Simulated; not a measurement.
# Zn on a two-dimensional sheet of GaN of the honeycomb type: a line through an energy map, part 4 of 4

How does the energy of Zn on a two-dimensional sheet of GaN of the honeycomb type (8 atoms of substrate and one adsorbate in a 2 × 2 cell) vary with height of Zn9 above the plane of Ga1, at position of Zn9 along the long diagonal of the hexagonal surface cell, from above Ga1 = 1.23 Å?

DFT PBE+D3(BJ), scalar-relativistic, plane waves, PAW. Earlier steps stand in the parts before.

## 7. Point (1.23 Å, 4.19 Å)

input.yaml reads:

```yaml
crystal:
  lattice:
    - [6.4131457442, -1.0e-10, 0.0]
    - [-3.206572872, 5.5539471327, 0.0]
    - [0.0, 0.0, 17.0]
  atoms:
    - { symbol: Ga, position: [0.1666666667, 0.3333333333, 0.2352941176] }
    - { symbol: Ga, position: [0.1666666667, 0.8333333333, 0.2352941176] }
    - { symbol: Ga, position: [0.6666666667, 0.3333333333, 0.2352941176] }
    - { symbol: Ga, position: [0.6666666667, 0.8333333333, 0.2352941176] }
    - { symbol: "N", position: [0.3333333333, 0.1666666667, 0.2352941176] }
    - { symbol: "N", position: [0.3333333333, 0.6666666667, 0.2352941176] }
    - { symbol: "N", position: [0.8333333333, 0.1666666667, 0.2352941176] }
    - { symbol: "N", position: [0.8333333333, 0.6666666667, 0.2352941176] }
    - { symbol: Zn, position: [0.2777777778, 0.2222222222, 0.4817647059] }
basis:
  ecutwfc: 420
kpoints:
  mp_grid: { grid: [6, 6, 1] }
hamiltonian:
  xc: pbe
  pseudopotentials: { kind: paw, paw: { folder: soft_1 } }
  dispersion: d3bj
scf:
  occupations: { method: gaussian, width: 0.05 }
output:
  forces: true
  eigenvalues: true
efield:
  axis: 3
  dipole_correction: true
  ramp_width: 0.04
```

Started as:

```bash
$ dft run input.yaml --threads 1 --pin off --max-ram 3072MiB --backend cpu --events-out ev --progress --plain --runs-dir out
```

Log:

```text
Warning: RAYON_NUM_THREADS=1 ignored (pool sized by the plan → 1); use --threads N
Engine: dft, aarch64-unknown-linux-gnu
Pseudopotentials: kind: paw
Pseudopotential: Ga, paw, valence charge 13, recommended cutoff 420 eV (normal), <dir>
Pseudopotential: N, paw, valence charge 5, recommended cutoff 420 eV (normal), <dir>
Pseudopotential: Zn, paw, valence charge 12, recommended cutoff 420 eV (normal), <dir>
Functional definition: PBE
  parameter kappa = 0.804
  parameter beta = 0.06672455060314922
  exchange = pbe_x(kappa = kappa, mu = beta*pi^2/3)
  correlation = pbe_c(beta = beta)
Crystal: 9 atoms, lattice volume = 605.511 Å³
Basis set: ecut = 420 eV, 11889 PW (Γ), exchange–correlation on 90×90×240 points (8 copies of the dense FFT grid, shifted against one another)
Bands: 51, of which v1, the nominal top of the filled ones, is band 42 counted from 1 (41 counted from 0)
Symmetry: 2 space group operations
Space group: Cm (ITA 8), of the structure as read, at distance tolerance 8.5e-5 Å
k-points: 13 of 36 (time reversal used)
Non-local potential: Ga, projectors of the file, l = 0: 2, l = 1: 2, l = 2: 3, l = 3: 1
Non-local potential: N, projectors of the file, l = 0: 2, l = 1: 2, l = 2: 1
Non-local potential: Zn, projectors of the file, l = 0: 2, l = 1: 2, l = 2: 3, l = 3: 1
PAW form: soft (Blöchl's): semilocal exchange-correlation on the pseudo side does not see the compensation charge
PAW one-centre angular grid: Ga, 590 points (default); XC on 64 Gauss nodes
PAW one-centre angular grid: N, 110 points (default); XC on 64 Gauss nodes
PAW one-centre angular grid: Zn, 590 points (default); XC on 64 Gauss nodes
Initial wavefunctions: pseudopotential atomic-orbital guess
Functional: x = pbe(κ = 0.804, μ = 0.2195149727645171), c = pbe(β = 0.06672455060314922)
SCF iter   1: F=—  HF=-19999.057956 eV  |F-HF|=—  |Δ(HF+E_count)|=         —  Δρ=7.26e-2  dr2=4.21e1  ethr=3.10e-3  p=-0.000 e·Å  D=-8.34e-7 V/Å  ΔV_dip=0.00 eV  dr2_dipole=8.23e-2  V_vac-E_F(+/−)=5.95/5.95 eV  ⟨swp⟩=7.2  Hψ=2940  notcnv=0  defer=1
efield: sawtooth ramp at fractional position 0.8385 (placed from the atoms, in the widest stretch of the axis that holds none; the zero of the levels goes with the place), width 0.0400; the density the first Hamiltonian is built on has a dipole p = -0.000 e·Å; the dipole correction subtracts the counter field D = -8.34e-7 V/Å, which shifts the + side's vacuum level by +0.00 eV against the − side's; the planar-averaged density in the ramp window peaks in size at 9.3e-6 e/Å³
preconditioner: auto → LDOS  [insulator: Δε(μ)=0.125 eV  Ē_g=14.090 eV  σ=0.050 eV  W_gap=0.90  n_scr=70 (ndim 8)  ℏωp=13.8 eV  f_vac=0.652  D(μ)=0.60/eV (n_scr^D=2)  ε∞_Penn≈2.0  β→1.0]
SCF iter   2: F=—  HF=-20015.870666 eV  |F-HF|=—  |Δ(HF+E_count)|=    1.68e1  Δρ=1.24e-1  dr2=1.13e2  ethr=3.10e-3  p=-0.813 e·Å  D=-2.43e-1 V/Å  ΔV_dip=4.13 eV  dr2_dipole=1.94e0  V_vac-E_F(+/−)=4.14/0.01 eV  ⟨swp⟩=9.5  Hψ=2319  notcnv=0  defer=40  recentre
SCF iter   3: F=—  HF=-19987.949822 eV  |F-HF|=—  |Δ(HF+E_count)|=    2.79e1  Δρ=1.05e-2  dr2=1.16e0  ethr=3.10e-3  p=-0.180 e·Å  D=-5.39e-2 V/Å  ΔV_dip=0.92 eV  dr2_dipole=6.22e-3  V_vac-E_F(+/−)=5.66/4.78 eV  ⟨swp⟩=6.3  Hψ=2266  notcnv=0  defer=22
SCF iter   4: F=—  HF=-19987.735372 eV  |F-HF|=—  |Δ(HF+E_count)|=   2.14e-1  Δρ=4.71e-3  dr2=2.41e-1  ethr=1.38e-3  p=-0.172 e·Å  D=-5.13e-2 V/Å  ΔV_dip=0.87 eV  dr2_dipole=3.52e-2  V_vac-E_F(+/−)=4.69/3.83 eV  ⟨swp⟩=6.2  Hψ=1586  notcnv=0  defer=29
SCF iter   5: F=—  HF=-19987.659133 eV  |F-HF|=—  |Δ(HF+E_count)|=   7.62e-2  Δρ=2.32e-3  dr2=3.33e-2  ethr=2.87e-4  p=-0.148 e·Å  D=-4.43e-2 V/Å  ΔV_dip=0.75 eV  dr2_dipole=8.38e-3  V_vac-E_F(+/−)=4.53/3.79 eV  ⟨swp⟩=6.3  Hψ=1589  notcnv=0  defer=34
SCF iter   6: F=—  HF=-19987.647490 eV  |F-HF|=—  |Δ(HF+E_count)|=   1.16e-2  Δρ=9.20e-4  dr2=6.38e-3  ethr=3.97e-5  p=-0.061 e·Å  D=-1.81e-2 V/Å  ΔV_dip=0.31 eV  dr2_dipole=4.68e-4  V_vac-E_F(+/−)=4.31/4.01 eV  ⟨swp⟩=4.3  Hψ=1149  notcnv=0  defer=38
SCF iter   7: F=—  HF=-19987.647696 eV  |F-HF|=—  |Δ(HF+E_count)|=   2.06e-4  Δρ=5.49e-4  dr2=2.00e-3  ethr=7.59e-6  p=-0.024 e·Å  D=-7.30e-3 V/Å  ΔV_dip=0.12 eV  dr2_dipole=8.52e-5  V_vac-E_F(+/−)=4.27/4.14 eV  ⟨swp⟩=2.6  Hψ=970  notcnv=0  defer=38
SCF iter   8: F=—  HF=-19987.648308 eV  |F-HF|=—  |Δ(HF+E_count)|=   6.12e-4  Δρ=3.94e-4  dr2=1.28e-3  ethr=2.38e-6  p=-0.008 e·Å  D=-2.24e-3 V/Å  ΔV_dip=0.04 eV  dr2_dipole=4.96e-6  V_vac-E_F(+/−)=4.24/4.20 eV  ⟨swp⟩=2.5  Hψ=1249  notcnv=0  defer=38
SCF iter   9: F=—  HF=-19987.648177 eV  |F-HF|=—  |Δ(HF+E_count)|=   1.31e-4  Δρ=9.91e-5  dr2=5.40e-5  ethr=1.52e-6  p=-0.005 e·Å  D=-1.46e-3 V/Å  ΔV_dip=0.02 eV  dr2_dipole=6.59e-8  V_vac-E_F(+/−)=4.22/4.20 eV  ⟨swp⟩=2.0  Hψ=840  notcnv=0  defer=38
SCF iter  10: F=—  HF=-19987.648163 eV  |F-HF|=—  |Δ(HF+E_count)|=   1.40e-5  Δρ=2.64e-5  dr2=5.28e-6  ethr=6.43e-8  p=-0.004 e·Å  D=-1.32e-3 V/Å  ΔV_dip=0.02 eV  dr2_dipole=1.35e-8  V_vac-E_F(+/−)=4.22/4.19 eV  ⟨swp⟩=2.0  Hψ=871  notcnv=0  defer=38
SCF iter  11: F=—  HF=-19987.648189 eV  |F-HF|=—  |Δ(HF+E_count)|=   2.55e-5  Δρ=6.79e-6  dr2=3.12e-7  ethr=6.29e-9  p=-0.004 e·Å  D=-1.30e-3 V/Å  ΔV_dip=0.02 eV  dr2_dipole=2.48e-11  V_vac-E_F(+/−)=4.22/4.20 eV  ⟨swp⟩=2.1  Hψ=911  notcnv=0  defer=38
SCF iter  12: F=—  HF=-19987.648189 eV  |F-HF|=—  |Δ(HF+E_count)|=   4.16e-7  Δρ=4.05e-6  dr2=1.27e-7  ethr=1.19e-10  p=-0.004 e·Å  D=-1.29e-3 V/Å  ΔV_dip=0.02 eV  dr2_dipole=1.10e-9  V_vac-E_F(+/−)=4.22/4.20 eV  ⟨swp⟩=17.4  Hψ=4189  notcnv=0
SCF iter  13: F=-19987.648189 eV  HF=-19987.648189 eV  |F-HF|=9.04e-8  |Δ(HF+E_count)|=   6.63e-8  Δρ=7.67e-7  dr2=2.78e-9  ethr=1.19e-10  p=-0.004 e·Å  D=-1.30e-3 V/Å  ΔV_dip=0.02 eV  dr2_dipole=8.09e-12  V_vac-E_F(+/−)=4.22/4.20 eV  ⟨swp⟩=6.9  Hψ=2580  notcnv=0
SCF 1 converged in 13 iterations: F = -19987.648189 eV  dr2 = 2.78e-9
SCF converged after 13 iterations
Free energy (F): -19987.648189 eV
Harris-Foulkes:  -19987.648189 eV  (|F-HF|=9.04e-8)
Internal energy: -19987.648189 eV  (E = F + TS)
E sigma→0 (E₀):  -19987.648189 eV
Fermi energy:    -1.614964 eV
Dipole field:    D = -0.001304 V/Å  (p = -0.004363 e·Å, saw-weighted, corrected)
Work function:   Φ+ = 4.2182 eV   Φ− = 4.1960 eV
Levels:          The Fermi level and band energies are counted from a zero that moves with the ramp; work functions are not
--- Per-component energies (eV) ---
  E_band       = -973.503665
  E_kinetic    = 1097.889183
  E_local      = -38787.932976  (includes V_loc(G=0)·N_el)
  E_nonlocal   = 594.576152
  E_hartree    = 19415.315157
  E_xc         = -560.510085
  E_vxc        = -563.881484  (∫ρ·V_xc dr)
  E_paw        = -10385.015033  (= ΣΔE_a)
  E_vpaw       = -2144.626047  (= ΣTr[D̂ρ^β])
  E_aug_tail   = 0.002407  (compensation charges beyond the density's cutoff)
  E_efield     = 0.000003  (sawtooth field / dipole correction)
  E_vefield    = -0.163887  (∫n·V_field dr)
  E_ewald      = 8638.867269
  E_disp       = -0.840265  (pairwise vdW)
  E_smearing   = -0.000000  (= −TS)
  E_closure    = -0.000000  (closes the sum)
  Σ components = -19987.648189   (vs F -19987.648189, Δ=0.00e0)
--- Forces (eV/Å), atoms counted from 1 ---
  atom   1  Ga    -0.00509817     0.00294343     0.03690413
  atom   2  Ga    -0.00107160    -0.00583081     0.02258940
  atom   3  Ga     0.00451383     0.00384344     0.02258940
  atom   4  Ga     0.00110402    -0.00063741     0.02170561
  atom   5  N      0.00263397    -0.00152072     0.00081518
  atom   6  N     -0.00085979    -0.00012483     0.00107305
  atom   7  N     -0.00032179     0.00080702     0.00107305
  atom   8  N      0.00070774    -0.00040861     0.00214649
  atom   9  Zn    -0.00160795     0.00092835    -0.10883084
  max |Σ_I F_I| component: 6.55e-5 eV/Å
--- Band table (eV; the first three rows and the last of 13) ---
  k-point 0: bands = ["-17.9997", "-17.3734", "-17.3708", "-17.3705", "-16.1032", "-16.1032", "-16.0128", "-16.0119", "-16.0109", "-15.9722", "-15.9716", "-15.9710", "-15.8691", "-15.8687", "-15.8682", "-15.8502", "-15.8502", "-15.7931", "-15.7926", "-15.7922", "-15.1649", "-13.9930", "-13.9906", "-13.9902", "-8.7940", "-8.7940", "-8.7914", "-7.5547", "-7.5547", "-7.5535", "-7.5528", "-7.5524", "-5.3180", "-4.7909", "-4.7909", "-4.7890", "-3.4840", "-3.0536", "-3.0522", "-3.0443", "-2.9987", "-2.9987", "-0.5181", "1.3492", "1.8049", "1.8062", "2.0648", "2.2694", "2.3969", "2.4295", "2.5492"]
  k-point 1: bands = ["-17.9471", "-17.3986", "-17.3656", "-17.3640", "-16.1062", "-16.0836", "-16.0270", "-16.0264", "-16.0252", "-15.9677", "-15.9676", "-15.9638", "-15.8728", "-15.8725", "-15.8674", "-15.8587", "-15.8515", "-15.8147", "-15.7984", "-15.7984", "-15.1277", "-14.1501", "-13.9884", "-13.9869", "-8.6477", "-8.6459", "-8.4246", "-7.5547", "-7.5545", "-7.5534", "-7.5529", "-7.5523", "-5.2079", "-5.0890", "-5.0877", "-4.6863", "-3.6384", "-3.4597", "-3.2549", "-3.1412", "-3.0704", "-3.0610", "-0.0813", "1.3697", "1.6269", "1.8145", "2.1650", "2.3172", "2.3988", "2.4720", "2.5278"]
  k-point 2: bands = ["-17.8077", "-17.4854", "-17.3517", "-17.3501", "-16.1076", "-16.0602", "-16.0574", "-16.0571", "-16.0292", "-15.9586", "-15.9585", "-15.9424", "-15.8828", "-15.8818", "-15.8808", "-15.8741", "-15.8640", "-15.8548", "-15.8080", "-15.8079", "-15.0105", "-14.4857", "-13.9814", "-13.9800", "-8.2843", "-8.2822", "-7.5547", "-7.5545", "-7.5538", "-7.5531", "-7.5522", "-7.4768", "-5.7218", "-5.7203", "-4.8908", "-4.8630", "-4.3937", "-3.8240", "-3.5088", "-3.3767", "-3.1032", "-3.0850", "0.6087", "1.0988", "1.6601", "1.7894", "2.1914", "2.3556", "2.5179", "2.6615", "2.8441"]
  k-point 12: bands = ["-17.6344", "-17.6317", "-17.3448", "-17.3427", "-16.0932", "-16.0929", "-16.0744", "-16.0729", "-15.9539", "-15.9538", "-15.9521", "-15.9519", "-15.9135", "-15.9116", "-15.8880", "-15.8865", "-15.8606", "-15.8583", "-15.8125", "-15.8113", "-14.7986", "-14.7969", "-13.9783", "-13.9764", "-8.0340", "-8.0316", "-7.5548", "-7.5539", "-7.5535", "-7.5528", "-7.5522", "-6.2211", "-6.2194", "-6.0932", "-6.0914", "-4.4188", "-4.3799", "-3.9711", "-3.9678", "-3.3656", "-3.1179", "-3.0913", "0.7920", "1.1996", "1.6940", "1.7619", "1.9490", "2.4555", "2.5818", "2.8327", "3.0314"]
```

Run time: 1.7 min. Hardware: 1 thread of Arm Neoverse N1, shared host; peak memory 0.78 GiB.

From the log: gap on the mesh 2.19 eV; ionisation potential 5.32 eV (top face), 5.29 eV (bottom face); electron affinity 3.12 eV (top face), 3.10 eV (bottom face).

## 8. What came out

This closing draws on all 4 parts.

| height of Zn9 above the plane of Ga1 (Å) | step | energy (eV) | slope (eV per Å) | band gap on the k-mesh (eV) | dipole moment (e·Å) |
| --- | --- | --- | --- | --- | --- |
| 1.51 | – | 4.59 | −15.4 | 0.92 | −0.28 |
| 1.87 | 3 | 1.46 | −4.4 | 1.28 | −0.25 |
| 2.23 | – | 0.51 | −1.5 | 1.58 | −0.20 |
| 2.59 | 4 | 0.15 | −1.3 | 1.90 | −0.14 |
| 2.99 | 5 | 0.00 | −0.1 | 2.19 | −0.08 |
| 3.49 | 6 | 0.021 | 0.1 | 2.24 | −0.03 |
| 4.19 | 7 | 0.10 | 0.1 | 2.19 | 0.00 |

Energies count from the lowest point of the line. Rows without a step come from runs not printed here or follow by symmetry. Slopes come from the forces (and the stress, where the cell changes), not from differences of energies.

The lowest point computed on the line is at 2.99 Å. The highest point computed, at 1.51 Å, lies 4.59 eV above the lowest. This is one cut through a surface in two coordinates; the map's lowest point lies off it. The host is rigid and the atom is kept to this plane, so wells and barriers of the map are not those of diffusion. The runs have no spin polarisation; an open-shell atom or a torn bond's fragment regains its moment more than about 2.3 Å from its partners, so points where that holds lie too high, by up to some tenths of an eV; an intact closed-shell molecule is not affected. The log warns that the dispersion term switches its coefficients with the atoms' coordination near these geometries, so kinks or extra dips may come from it and not from the bonding.

These are semilocal Kohn-Sham gaps, which aren't the measured quantity. Such gaps usually fall short of the measured ones.
